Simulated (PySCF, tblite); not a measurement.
# C₆H₁₄BFO: geometry, infrared bands and NMR shifts

Wanted: the infrared bands and NMR shifts of C₆H₁₄BFO (`C[O+](C)[BH2-]C[C@@H]1C[C@@H]1F`), by calculation.

Computed with tblite 0.8.0 and PySCF 2.14.0, with density-fitted response routines of our own, on a single molecule in the gas phase. Atoms are numbered from 0 throughout.

## (1) Starting geometry

23 atoms, charge 0, multiplicity 1; geometry from: force field or distance geometry start.

Bonds of the start (Å): C0–O1 1.44, O1–C2 1.43, O1–B3 1.51, B3–C4 1.62, C4–C5 1.53, C5–C6 1.52, C6–C7 1.53, C7–F8 1.38, C7–C5 1.52, C0–H9 1.12, C0–H10 1.11, C0–H11 1.11, C2–H12 1.11, C2–H13 1.12, C2–H14 1.10, B3–H15 1.18, B3–H16 1.19, C4–H17 1.12, C4–H18 1.11, C5–H19 1.12, C6–H20 1.11, C6–H21 1.11, C7–H22 1.12.

## (2) Optimising the geometry with GFN2-xTB

Job settings and geometry (Å):

```
{"job": {"kind": "relax", "xc": "GFN2-xTB", "basis": "xTB"}, "charge": 0, "multiplicity": 1}
C      2.320400    -0.841900    -0.116600
O      1.393500     0.151800     0.346000
C      2.152900     1.229100     0.900100
B      0.540200     0.652700    -0.792500
C     -0.712600    -0.339900    -1.030700
C     -1.455900    -0.639400     0.271600
C     -2.916500    -1.015000     0.102200
C     -2.539700     0.337600     0.701100
F     -2.772200     1.385400    -0.167700
H      1.766200    -1.719500    -0.524200
H      2.913400    -1.239700     0.727300
H      3.007700    -0.450500    -0.890700
H      2.785900     1.734900     0.146900
H      1.466200     1.988000     1.345100
H      2.786100     0.892500     1.735600
H      1.164100     0.759700    -1.785100
H      0.087300     1.727800    -0.536500
H     -0.350100    -1.299100    -1.469700
H     -1.377200     0.133700    -1.789400
H     -0.925500    -1.173500     1.102900
H     -3.328400    -0.962600    -0.922400
H     -3.293900    -1.742700     0.857700
H     -2.716400     0.457600     1.799200
```

Run with:

```sh
$ OMP_NUM_THREADS=1 python probes_run.py task.json out
```

This one command runs all jobs of the session in turn.

Log:

```text
step      E/eV     max force
  0    -815.05806    2.275
  1    -815.35183    1.240
  2    -815.55771    0.609
  3    -815.60435    0.494
  4    -815.64599    0.371
  5    -815.66630    0.275
  6    -815.67793    0.213
  7    -815.68475    0.164
  8    -815.69013    0.137
  9    -815.69428    0.155
 10    -815.69757    0.128
 11    -815.69993    0.113
 12    -815.70172    0.111
 13    -815.70351    0.090
 14    -815.70559    0.099
 15    -815.70766    0.083
 16    -815.70915    0.079
 17    -815.70999    0.067
 18    -815.71059    0.058
 19    -815.71127    0.059
 20    -815.71202    0.063
 21    -815.71266    0.060
 22    -815.71306    0.041
 23    -815.71332    0.031
 24    -815.71354    0.036
 25    -815.71377    0.031
 26    -815.71401    0.041
 27    -815.71421    0.034
 28    -815.71440    0.032
 29    -815.71462    0.036
 30    -815.71488    0.038
 31    -815.71514    0.041
 32    -815.71536    0.033
 33    -815.71556    0.038
 34    -815.71579    0.036
 35    -815.71609    0.046
 36    -815.71642    0.037
 37    -815.71670    0.034
 38    -815.71696    0.039
 39    -815.71726    0.055
 40    -815.71758    0.058
 41    -815.71784    0.037
 42    -815.71802    0.037
 43    -815.71820    0.034
 44    -815.71842    0.047
 45    -815.71864    0.043
 46    -815.71881    0.025
 47    -815.71892    0.025
 48    -815.71903    0.029
 49    -815.71918    0.038
 50    -815.71933    0.032
 51    -815.71945    0.019
 52    -815.71954    0.023
 53    -815.71963    0.025
 54    -815.71975    0.027
 55    -815.71991    0.031
 56    -815.72008    0.033
 57    -815.72028    0.028
 58    -815.72050    0.034
 59    -815.72075    0.034
 60    -815.72100    0.030
 61    -815.72121    0.030
 62    -815.72141    0.037
 63    -815.72164    0.044
 64    -815.72193    0.044
 65    -815.72220    0.034
 66    -815.72240    0.027
 67    -815.72256    0.030
 68    -815.72273    0.030
 69    -815.72294    0.035
 70    -815.72317    0.031
 71    -815.72338    0.028
 72    -815.72356    0.025
 73    -815.72371    0.029
 74    -815.72384    0.022
 75    -815.72395    0.021
 76    -815.72403    0.024
 77    -815.72409    0.018
 78    -815.72414    0.014
 79    -815.72420    0.011
 80    -815.72423    0.015
 81    -815.72426    0.012
 82    -815.72429    0.011
 83    -815.72432    0.011
 84    -815.72435    0.018
 85    -815.72439    0.022
 86    -815.72443    0.018
 87    -815.72447    0.012
 88    -815.72449    0.010
```

The steps of the relaxation: (not every step is listed)

| step | energy from step 0 (eV) | largest force (eV/Å) |
| --- | --- | --- |
| 0 | 0.0000 | 2.2753 |
| 1 | -0.2938 | 1.2401 |
| 2 | -0.4997 | 0.6095 |
| 3 | -0.5463 | 0.4936 |
| 4 | -0.5879 | 0.3710 |
| 5 | -0.6082 | 0.2751 |
| 6 | -0.6199 | 0.2135 |
| 7 | -0.6267 | 0.1641 |
| 8 | -0.6321 | 0.1373 |
| 15 | -0.6496 | 0.0832 |
| 22 | -0.6550 | 0.0410 |
| 29 | -0.6566 | 0.0359 |
| 36 | -0.6584 | 0.0370 |
| 43 | -0.6601 | 0.0341 |
| 50 | -0.6613 | 0.0323 |
| 57 | -0.6622 | 0.0281 |
| 64 | -0.6639 | 0.0442 |
| 71 | -0.6653 | 0.0284 |
| 78 | -0.6661 | 0.0145 |
| 83 | -0.6663 | 0.0106 |
| 84 | -0.6663 | 0.0182 |
| 85 | -0.6663 | 0.0222 |
| 86 | -0.6664 | 0.0181 |
| 87 | -0.6664 | 0.0122 |
| 88 | -0.6664 | 0.0097 |

Distances of close pairs at the start and the end, largest changes first:

```
  bond  before (Å)  after (Å)  change (Å)
 O1–B3       1.508      1.691      +0.182
C5–H19       1.121      1.085      -0.036
C6–H21       1.115      1.080      -0.035
C7–H22       1.119      1.084      -0.034
 C6–C7       1.526      1.496      -0.031
C2–H13       1.116      1.087      -0.029
 C0–H9       1.115      1.087      -0.028
 C5–C7       1.521      1.495      -0.026
```

The final coordinates are the input of the step that follows.

## (3) Infrared spectrum with GFN2-xTB

Job settings and geometry (Å):

```
{"job": {"kind": "ir", "xc": "GFN2-xTB", "basis": "xTB"}, "charge": 0, "multiplicity": 1}
C      2.238416    -0.899035    -0.073944
O      1.472577     0.211629     0.351195
C      2.282909     1.216514     0.929061
B      0.487411     0.817657    -0.882150
C     -0.706027    -0.265908    -1.073108
C     -1.454468    -0.561007     0.206892
C     -2.848756    -1.136958     0.175406
C     -2.623120     0.271364     0.625910
F     -3.061595     1.275615    -0.189663
H      1.550157    -1.621762    -0.503780
H      2.751599    -1.342688     0.784236
H      2.973773    -0.609422    -0.831093
H      2.986174     1.629439     0.199359
H      1.620112     2.007705     1.270903
H      2.834625     0.801898     1.778040
H      1.205950     0.925124    -1.825441
H      0.107607     1.847082    -0.438045
H     -0.361292    -1.216578    -1.493872
H     -1.410987     0.145174    -1.797428
H     -0.820938    -0.894366     1.022748
H     -3.307301    -1.261998    -0.793838
H     -3.149964    -1.871169     0.907806
H     -2.771613     0.558674     1.660886
```

Log:

```text
mode    cm-1     km/mol
  1      30.9      1.26
  2      35.9      1.15
  3      72.3      3.59
  4     131.3      0.44
  5     192.1      0.44
  6     205.9      0.36
  7     236.3      5.51
  8     264.1      3.08
  9     296.1      4.49
 10     319.6      2.51
 11     366.9     18.07
 12     414.4      5.95
 13     449.1      7.00
 14     480.5     49.48
 15     544.0      7.21
 16     726.6     20.48
 17     799.4      4.68
 18     834.3     35.78
 19     865.8      3.52
 20     883.1     25.25
 21     916.5      8.55
 22     940.6     80.60
 23     992.8      8.08
 24    1009.6     22.09
 25    1035.7     41.87
 26    1053.2     19.42
 27    1060.6      2.09
 28    1085.2    106.44
 29    1087.5      7.30
 30    1102.0      7.87
 31    1119.9     37.11
 32    1139.1     34.36
 33    1145.7     45.73
 34    1159.9     11.93
 35    1197.8      5.01
 36    1207.7      1.13
 37    1227.6     72.03
 38    1239.1      0.59
 39    1275.3      8.41
 40    1318.1     29.70
 41    1394.0     12.40
 42    1395.4      1.32
 43    1406.6      2.46
 44    1453.6      2.93
 45    1462.3     11.06
 46    1463.0     22.50
 47    1464.7      5.85
 48    1473.1     14.96
 49    1507.4      2.29
 50    2454.2    241.65
 51    2525.0    162.82
 52    2925.4    109.89
 53    2951.4     39.74
 54    2952.6     12.51
 55    2961.9     19.39
 56    2965.3     50.64
 57    2998.4     18.75
 58    3014.1     40.12
 59    3025.4     66.40
 60    3049.2      3.55
 61    3056.3      4.05
 62    3079.7     38.27
 63    3105.7     26.36
```

The strongest bands and the atoms that carry them (share of the mass-weighted mode):

| cm⁻¹ | km/mol | atoms |
| --- | --- | --- |
| 941 | 80.6 | C2 26 %, C0 25 %, O1 23 %, H13 11 % |
| 1085 | 106.4 | H16 18 %, H15 16 %, H19 10 % |
| 1228 | 72.0 | H15 44 %, H16 41 %, B3 12 % |
| 2454 | 241.7 | H15 93 % |
| 2525 | 162.8 | H16 93 % |
| 2925 | 109.9 | H17 91 % |
| 2965 | 50.6 | H10 70 %, H11 13 % |
| 3025 | 66.4 | H22 75 %, H19 16 % |

## (4) Shielding tensors: PBE0/pcSseg-1

Settings changed since step 3:

```diff
@@ -1,2 +1,2 @@
-{"job": {"kind": "ir", "xc": "GFN2-xTB", "basis": "xTB"}, "charge": 0, "multiplicity": 1}
+{"job": {"kind": "nmr", "xc": "PBE0", "basis": "pcSseg-1"}, "charge": 0, "multiplicity": 1}
 C      2.238416    -0.899035    -0.073944
```

Method: GIAO PBE0/pcSseg-1 NMR shielding, non-relativistic, gas phase.

Log:

```text
coarse grid: 18456 points
cycle   1  E = -436.2059003263  dE =  1.052e+00  |g| = 6.062e-01  |ddm| = 3.982e+00
cycle   2  E = -436.1842040147  dE =  2.170e-02  |g| = 7.369e-01  |ddm| = 1.168e+00
cycle   3  E = -436.2867495031  dE = -1.025e-01  |g| = 8.952e-02  |ddm| = 6.447e-01
cycle   4  E = -436.2880064188  dE = -1.257e-03  |g| = 3.737e-02  |ddm| = 8.093e-02
cycle   5  E = -436.2882855685  dE = -2.791e-04  |g| = 8.250e-03  |ddm| = 2.998e-02
cycle   6  E = -436.2882967156  dE = -1.115e-05  |g| = 3.317e-03  |ddm| = 8.342e-03
cycle   7  E = -436.2882989480  dE = -2.232e-06  |g| = 5.483e-04  |ddm| = 2.669e-03
final grid: 176480 points
cycle   8  E = -436.3598712120  dE = -6.305e-05  |g| = 1.442e-02  |ddm| = 3.708e-02
cycle   9  E = -436.3598398380  dE =  3.137e-05  |g| = 1.994e-02  |ddm| = 2.227e-02
cycle  10  E = -436.3599132836  dE = -7.345e-05  |g| = 1.881e-03  |ddm| = 1.224e-02
cycle  11  E = -436.3599140534  dE = -7.698e-07  |g| = 2.290e-04  |ddm| = 1.763e-03
cycle  12  E = -436.3599140611  dE = -7.703e-09  |g| = 1.341e-04  |ddm| = 3.001e-04
cycle  13  E = -436.3599140645  dE = -3.359e-09  |g| = 2.582e-05  |ddm| = 1.108e-04
cycle  14  E = -436.3599140646  dE = -1.113e-10  |g| = 6.538e-06  |ddm| = 2.538e-05
converged SCF energy = -436.3599140646

GIAO shielding tensors (ppm)
atom      isotropic    diamagn.    paramagn.     s11        s22        s33       span
  0 C      122.883     246.089    -123.206     87.793     96.843    184.014     96.221
  1 O      324.916     399.974     -75.058    293.586    336.122    345.039     51.453
  2 C      118.300     243.915    -125.615     79.359     91.473    184.069    104.710
  3 B       89.820     191.027    -101.207     60.018     75.097    134.346     74.329
  4 C      166.958     248.938     -81.979    151.041    166.944    182.890     31.849
  5 C      167.964     244.665     -76.701    139.169    162.509    202.213     63.044
  6 C      172.520     258.727     -86.206    147.893    161.840    207.828     59.934
  7 C      110.824     245.930    -135.106     54.906     85.539    192.027    137.120
  8 F      426.475     472.925     -46.450    381.565    418.567    479.292     97.728
  9 H       27.364      31.460      -4.096     22.072     27.683     32.336     10.264
 10 H       28.444      29.529      -1.085     24.924     25.517     34.892      9.968
 11 H       28.557      29.335      -0.777     25.424     25.926     34.322      8.898
 12 H       28.170      28.216      -0.046     24.790     25.606     34.115      9.325
 13 H       27.524      29.943      -2.419     23.196     25.978     33.399     10.203
 14 H       28.302      28.487      -0.186     24.622     25.202     35.082     10.460
 15 H       28.487      33.183      -4.696     24.542     28.936     31.984      7.442
 16 H       28.351      34.114      -5.763     23.623     29.354     32.075      8.453
 17 H       30.405      33.291      -2.886     26.069     29.512     35.633      9.564
 18 H       31.288      32.857      -1.568     26.173     31.154     36.538     10.365
 19 H       31.072      34.088      -3.015     23.638     31.085     38.495     14.857
 20 H       31.371      31.851      -0.480     25.957     29.751     38.406     12.449
 21 H       31.139      31.163      -0.023     25.518     27.018     40.882     15.364
 22 H       27.099      30.894      -3.795     22.149     26.674     32.475     10.326
```

Wall time 88 s (1 thread of Arm Neoverse N1, shared host); peak memory 1 GiB.

Shifts follow as δ = σ(reference) − σ, with reference shieldings (ppm) from runs at the same level and on the same kind of geometry: ¹H TMS 31.72, ¹³C TMS 186.9, ¹⁹F CFCl3 170.9, ¹⁷O H2O 336.1, ¹¹B BF3·OEt2 100.1. The references are single molecules in the gas phase, so shifts against H2O, NH3, PH3, H3PO4 or CFCl3 are not on the usual liquid scales and can be off by tens of ppm. Atoms listed in one row are averaged.

| atoms | environment | σ (ppm) | δ (ppm) | δ scaled to CDCl3 |
| --- | --- | --- | --- | --- |
| C7 | three-membered-ring carbon bearing a halogen | 110.8 | 76.1 | 72.4 |
| C0, C2 | methyl carbon bonded to O | 120.6 | 66.3 | 62.8 |
| C4 | sp3 CH2 bonded to B | 167.0 | 20.0 | 17.6 |
| C5 | three-membered-ring carbon | 168.0 | 19.0 | 16.6 |
| C6 | three-membered-ring carbon | 172.5 | 14.4 | 12.1 |
| H22 | hydrogen on a three-membered-ring carbon bearing a halogen | 27.10 | 4.62 | 4.46 |
| H9, H10, H11, H12, H13, H14 | hydrogen on a methyl carbon bonded to O | 28.06 | 3.66 | 3.55 |
| H16 | hydrogen on a boron bonded to C, O | 28.35 | 3.37 | – |
| H15 | hydrogen on a boron bonded to C, O | 28.49 | 3.23 | – |
| H17 | hydrogen on an sp3 CH2 bonded to B | 30.40 | 1.31 | 1.34 |
| H19 | hydrogen on a three-membered-ring carbon | 31.07 | 0.64 | 0.71 |
| H21 | hydrogen on a three-membered-ring carbon | 31.14 | 0.58 | 0.65 |
| H18 | hydrogen on an sp3 CH2 bonded to B | 31.29 | 0.43 | 0.51 |
| H20 | hydrogen on a three-membered-ring carbon | 31.37 | 0.35 | 0.43 |
| O1 | donor oxygen of a Lewis adduct | 324.9 | 11.2 | – |
| B3 | boron bonded to C, O, 2 H | 89.8 | 10.2 | – |
| F8 | fluorine on an sp3 carbon | 426.5 | -255.5 | – |

The scaled column applies a straight-line fit of computed shieldings to shifts measured in CDCl3, and one for carbons that bear F (root-mean-square error 0.16 ppm for H, 1.9 ppm for C).

Charges from the same density, by scheme (e):

```
 atoms  Mulliken    IAO  Hirshfeld  ESP fit
C0, C2     -0.04  -0.21      -0.01    -0.38
    O1     -0.53  -0.18       0.03     0.04
    B3      0.18  -0.13       0.00     0.05
    C4     -0.34  -0.38      -0.15    -0.41
    C5     -0.33  -0.14      -0.05     0.03
    C6     -0.19  -0.33      -0.11    -0.45
    C7      0.22   0.15       0.04     0.11
    F8     -0.32  -0.31      -0.11    -0.20
```

Mayer bond orders: C0–O1 0.85, O1–C2 0.85, O1–B3 0.39, B3–C4 0.94, C4–C5 0.99, C5–C6 0.94, C6–C7 0.96, C7–F8 0.91, C7–C5 0.94.

Ring of atoms C5, C6, C7: NICS(0) -37.7, NICS(1) -7.8, NICS(1)zz -17.8 ppm (means of both faces; NICS(1) differs between them: -9.6 and -6.0).


In rings of three or four atoms NICS is ruled by the nearby σ bonds, so it says little on aromaticity.

## (5) What came out

| quantity | value |
| --- | --- |
| strongest single infrared mode (GFN2-xTB) | 2454 cm⁻¹, 242 km/mol |
| zero-point energy (GFN2-xTB) | 120.9 kcal/mol |
| ¹³C shifts against TMS (PBE0/pcSseg-1, means over atoms taken as alike) | 76.1, 66.3, 20.0, 19.0, 14.4 ppm |
| ¹H shifts against TMS (PBE0/pcSseg-1, means over atoms taken as alike) | 4.62, 3.66, 3.37, 3.23, 1.31, 0.64, 0.58, 0.43, 0.35 ppm |
| ¹⁷O shifts against H2O (PBE0/pcSseg-1) | 11.2 ppm |
| ¹¹B shifts against BF3·OEt2 (PBE0/pcSseg-1) | 10.2 ppm |
| ¹⁹F shifts against CFCl3 (PBE0/pcSseg-1) | -255.5 ppm |

Over 88 steps the energy fell by 0.666 eV; of the close pairs, O1–B3 changed most, 1.508 to 1.691 Å. No mode is imaginary among the 63: a minimum at this level. The strongest single mode, at 2454 cm⁻¹, moves mainly H15. GFN2-xTB is a fitted tight-binding method: band positions and strengths are rough. Its intensities can rank the bands wrongly. The most deshielded carbon is C7 (three-membered-ring carbon bearing a halogen), at 76.1 ppm: deshielded by the electronegative neighbour. The most deshielded hydrogen is H22 (hydrogen on a three-membered-ring carbon bearing a halogen), at 4.62 ppm: its carbon carries F, hence the downfield position. At PBE0/pcSseg-1: The widest tensor belongs to C7: span 137 ppm, with a paramagnetic part of -135 ppm.
